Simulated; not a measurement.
# BrHZn, SMILES [ZnH][Br]: a relaxed scan of one distance

Computed with the DFT code, driven from Python.

Run as a notebook:

```python
import dft as az
import numpy as np
```

```python
BASIS = "def2-SVP"
FUNCTIONAL = "hf"

geometry_ang = [
    ("Zn", (-0.2432, -0.0123, -0.1428)),
    ("Br", (1.611, 0.691, 0.9594)),
    ("H", (-1.3787, -0.7435, -0.8298)),
]
system = az.Crystal.molecule()
for symbol, xyz in geometry_ang:
    system = system.atom(symbol, xyz)
```

```python
base = (
    system.calculation()
    .basis(gaussian=BASIS)
    .functional(FUNCTIONAL)
)
symbols = [site.symbol for site in system.cartesian_sites]
pairs = [(0, 1), (0, 2)]
print("held (A)   E (eV)        ", "  ".join(f"{symbols[i]}{i}-{symbols[j]}{j}" for i, j in pairs))
for length in [1.39, 1.52, 1.64, 1.82, 2.05]:
    r = base.relax(constraints=[az.DistanceConstraint((0, 2), at=length)], force_tolerance=0.02, max_steps=60).run().report
    xyz = np.array(r["positions_ang"])
    print(f"{length:6.2f} {r['free_energy_ev']:14.5f}  ", "  ".join(f"{np.linalg.norm(xyz[i] - xyz[j]):.3f}" for i, j in pairs))
```

    held (A)   E (eV)         Zn0-Br1  Zn0-H2
    DeckWarning: relax.constraints: the input's atoms, or those drawn, lie off the distances that are held; a relaxation that starts there is brought onto them ahead of its first SCF, by positions alone, an atom by 6.26e-2 Å at the most. With the symmetry [...]
      1.39  -118377.28125   2.284  1.390
      1.52  -118377.51651   2.284  1.520
      1.64  -118377.49004   2.283  1.640
      1.82  -118377.19568   2.283  1.820
      2.05  -118376.59763   2.280  2.050

Caveats:
- Total energies depend on the basis set; only differences at equal settings carry meaning.
- Warnings are shown shortened and without file and line.
- The energies are electronic: no zero-point or thermal terms, and the basis set is short of its limit.
- Run time: 26 s on 1 thread of Arm Neoverse V1, with other jobs on the host, peak memory 0.2 GiB.
